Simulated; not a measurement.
# Bh⁺ in [Rn] 5f14 6d2 7s2 7p2: an all-electron calculation

Wanted: eigenvalues, radial structure and energy terms of the bohrium ion Bh+.

Method: scalar-relativistic Kohn-Sham, LDA (Slater exchange, Perdew-Wang correlation), spin-polarised, spherical densities, finite nucleus; open shells are filled with parallel spins first. Code: a radial shooting solver on a logarithmic mesh, Libxc functionals.

## 1. The system

- element: bohrium (Z = 107)
- charge: +1
- electrons: 106
- configuration: [Rn] 5f14 6d2 7s2 7p2
- nuclear rms radius: 5.9733 fm

The outer shells:

Bh⁺
```
[Rn] core
5f [↑↓][↑↓][↑↓][↑↓][↑↓][↑↓][↑↓]
6d [↑ ][↑ ][  ][  ][  ]
7s [↑↓]
7p [↑ ][↑ ][  ]
```

In the logs a row gives level, spin channel, occupation and eigenvalue; Etot, Ekin, Encl (electron-nucleus), Eh (Hartree) and Exc are energies, all in hartree; err is the last residual, it the number of iterations.

## 2. The run

Settings of this run:

```text
Z 107
configuration [Rn] 5f14 6d2 7s2 7p2 6f0 7d0
relativity scalar-relativistic
functional lda,pw
spin polarised
nucleus finite rms 5.9733 fm
c 137.035999084
```

The log of the run:

```text
1s      1   1.0000       -6238.55605393
2s      1   1.0000       -1242.51968111
2p      1   3.0000        -963.68387208
3s      1   1.0000        -328.93439291
3p      1   3.0000        -253.98260021
3d      1   5.0000        -203.80968780
4s      1   1.0000         -91.69403439
4p      1   3.0000         -67.38252149
4d      1   5.0000         -48.27936383
4f      1   7.0000         -29.84861142
5s      1   1.0000         -22.98196507
5p      1   3.0000         -14.98153179
5d      1   5.0000          -8.19031588
5f      1   7.0000          -1.97394745
6s      1   1.0000          -4.23803890
6p      1   3.0000          -2.24449540
6d      1   2.0000          -0.70973091
7s      1   1.0000          -0.72166309
7p      1   2.0000          -0.36894656
6f      1   0.0000          -0.05275081
7d      1   0.0000          -0.12155193
1s      2   1.0000       -6238.55542978
2s      2   1.0000       -1242.51726664
2p      2   3.0000        -963.68149770
3s      2   1.0000        -328.93311353
3p      2   3.0000        -253.98128932
3d      2   5.0000        -203.80787070
4s      2   1.0000         -91.69178291
4p      2   3.0000         -67.38027768
4d      2   5.0000         -48.27684727
4f      2   7.0000         -29.84624291
5s      2   1.0000         -22.97720402
5p      2   3.0000         -14.97693901
5d      2   5.0000          -8.18489980
5f      2   7.0000          -1.96177762
6s      2   1.0000          -4.21517130
6p      2   3.0000          -2.20599127
6d      2   0.0000          -0.65284234
7s      2   1.0000          -0.65970575
7p      2   0.0000          -0.31767961
6f      2   0.0000          -0.04176474
7d      2   0.0000          -0.10200178
Etot -41459.409183764874
Ekin 52854.38756332053
Encl -108643.81153835573
Eh 14935.240777688072
Exc -605.2259864177489
err 8.678495124101584e-09
it 14
```

## 3. Orbitals and density

From the orbitals of this run (lengths in bohr):

| level | occupation | energy (eV) | <r> | outermost maximum (interpolated) | 90 % within | nodes |
| --- | --- | --- | --- | --- | --- | --- |
| 1s up | 1 | -169760 | 0.01070 | 0.00595 | 0.0202 | 0 |
| 1s down | 1 | -169760 | 0.01070 | 0.00595 | 0.0202 | 0 |
| 2s up | 1 | -33811 | 0.04486 | 0.0375 | 0.0707 | 1 |
| 2s down | 1 | -33811 | 0.04486 | 0.0375 | 0.0707 | 1 |
| 2p up | 3 | -26223 | 0.04412 | 0.0339 | 0.0725 | 0 |
| 2p down | 3 | -26223 | 0.04412 | 0.0339 | 0.0725 | 0 |
| 3s up | 1 | -8950.8 | 0.1166 | 0.108 | 0.172 | 2 |
| 3s down | 1 | -8950.7 | 0.1166 | 0.108 | 0.172 | 2 |
| 3p up | 3 | -6911.2 | 0.1247 | 0.115 | 0.187 | 1 |
| 3p down | 3 | -6911.2 | 0.1247 | 0.115 | 0.187 | 1 |
| 3d up | 5 | -5545.9 | 0.1146 | 0.0947 | 0.177 | 0 |
| 3d down | 5 | -5545.9 | 0.1146 | 0.0947 | 0.177 | 0 |
| 4s up | 1 | -2495.1 | 0.2491 | 0.239 | 0.356 | 3 |
| 4s down | 1 | -2495.1 | 0.2491 | 0.239 | 0.356 | 3 |
| 4p up | 3 | -1833.6 | 0.2759 | 0.263 | 0.397 | 2 |
| 4p down | 3 | -1833.5 | 0.2759 | 0.263 | 0.397 | 2 |
| 4d up | 5 | -1313.7 | 0.2848 | 0.266 | 0.419 | 1 |
| 4d down | 5 | -1313.7 | 0.2848 | 0.266 | 0.419 | 1 |
| 4f up | 7 | -812.22 | 0.2720 | 0.225 | 0.415 | 0 |
| 4f down | 7 | -812.16 | 0.2720 | 0.225 | 0.415 | 0 |
| 5s up | 1 | -625.37 | 0.4962 | 0.479 | 0.698 | 4 |
| 5s down | 1 | -625.24 | 0.4962 | 0.479 | 0.698 | 4 |
| 5p up | 3 | -407.67 | 0.5695 | 0.543 | 0.807 | 3 |
| 5p down | 3 | -407.54 | 0.5694 | 0.543 | 0.807 | 3 |
| 5d up | 5 | -222.87 | 0.6491 | 0.600 | 0.938 | 2 |
| 5d down | 5 | -222.72 | 0.6489 | 0.600 | 0.938 | 2 |
| 6s up | 1 | -115.32 | 1.050 | 0.975 | 1.48 | 5 |
| 6s down | 1 | -114.70 | 1.047 | 0.973 | 1.48 | 5 |
| 6p up | 3 | -61.076 | 1.314 | 1.18 | 1.88 | 4 |
| 6p down | 3 | -60.028 | 1.308 | 1.18 | 1.87 | 4 |
| 5f up | 7 | -53.714 | 0.8287 | 0.686 | 1.27 | 1 |
| 5f down | 7 | -53.383 | 0.8255 | 0.686 | 1.27 | 1 |
| 7s up | 1 | -19.637 | 2.528 | 2.26 | 3.61 | 6 |
| 6d up | 2 | -19.313 | 1.907 | 1.59 | 2.85 | 3 |
| 7s down | 1 | -17.952 | 2.541 | 2.26 | 3.65 | 6 |
| 6d down | 0 | -17.765 | 1.897 | 1.58 | 2.84 | 3 |
| 7p up | 2 | -10.040 | 3.456 | 3.06 | 4.98 | 5 |
| 7p down | 0 | -8.645 | 3.576 | 3.10 | 5.21 | 5 |
| 7d up | 0 | -3.308 | 5.825 | 5.06 | 8.55 | 4 |
| 7d down | 0 | -2.776 | 6.459 | 5.53 | 9.55 | 4 |
| 6f up | 0 | -1.435 | 7.530 | 5.70 | 12.2 | 2 |
| 6f down | 0 | -1.136 | 10.43 | 8.13 | 16.7 | 2 |

The radial density on a logarithmic grid:

| r (bohr) | 4πr²ρ (e/bohr) |
| --- | --- |
| 0.000469 | 21.78 |
| 0.000758 | 38.03 |
| 0.00123 | 63.25 |
| 0.00198 | 98.13 |
| 0.00323 | 137.5 |
| 0.00521 | 162.9 |
| 0.00843 | 156.4 |
| 0.0136 | 139.9 |
| 0.0220 | 179.6 |
| 0.0356 | 219.7 |
| 0.0575 | 175.1 |
| 0.0936 | 218.0 |
| 0.151 | 150.4 |
| 0.245 | 164.8 |
| 0.395 | 68.87 |
| 0.639 | 59.17 |
| 1.03 | 24.71 |
| 1.67 | 6.778 |
| 2.72 | 2.234 |
| 4.39 | 0.5223 |

Slater integrals of the outer shells (eV):

| integral | shells | value |
| --- | --- | --- |
| F0 | 7p, 7p | 7.092 |
| F2 | 7p, 7p | 3.908 |
| F0 | 7p, 6d | 8.477 |
| F2 | 7p, 6d | 3.204 |
| G1 | 7p, 6d | 1.690 |
| G3 | 7p, 6d | 1.328 |
| F0 | 7p, 7s | 8.003 |
| G1 | 7p, 7s | 4.229 |
| F0 | 7p, 5f | 9.197 |
| F2 | 7p, 5f | 1.394 |

X-ray form factor f at sin θ/λ (1/Å): 0.05: 104.50, 0.15: 96.09, 0.25: 86.60, 0.4: 73.33, 0.6: 59.15, 1: 42.22, 1.5: 30.77.

## 4. Results

```
                        quantity                   value
                    total energy     -41459.4092 hartree
exchange-correlation share of it                  1.46 %
                            −T/E                  1.2748
          highest occupied level       7p up, -10.040 eV
    most extended occupied level  7p up, <r> = 3.46 bohr
 radius at density 0.001 e/bohr³               4.90 bohr
    maxima of the radial density                       5
```

What this shows: The radial density shows 5 maxima for 7 occupied principal shells; where shells overlap, one shows as a shoulder or not at all. −T/E is 1.275: with relativity the kinetic term as defined here no longer equals −E. This is not the tabulated ground configuration, so its levels and sizes aren't those of the ground state, and no measured value stands beside it.

Time and hardware: the run behind this took 0.29 s of wall time on one thread (processor not recorded).
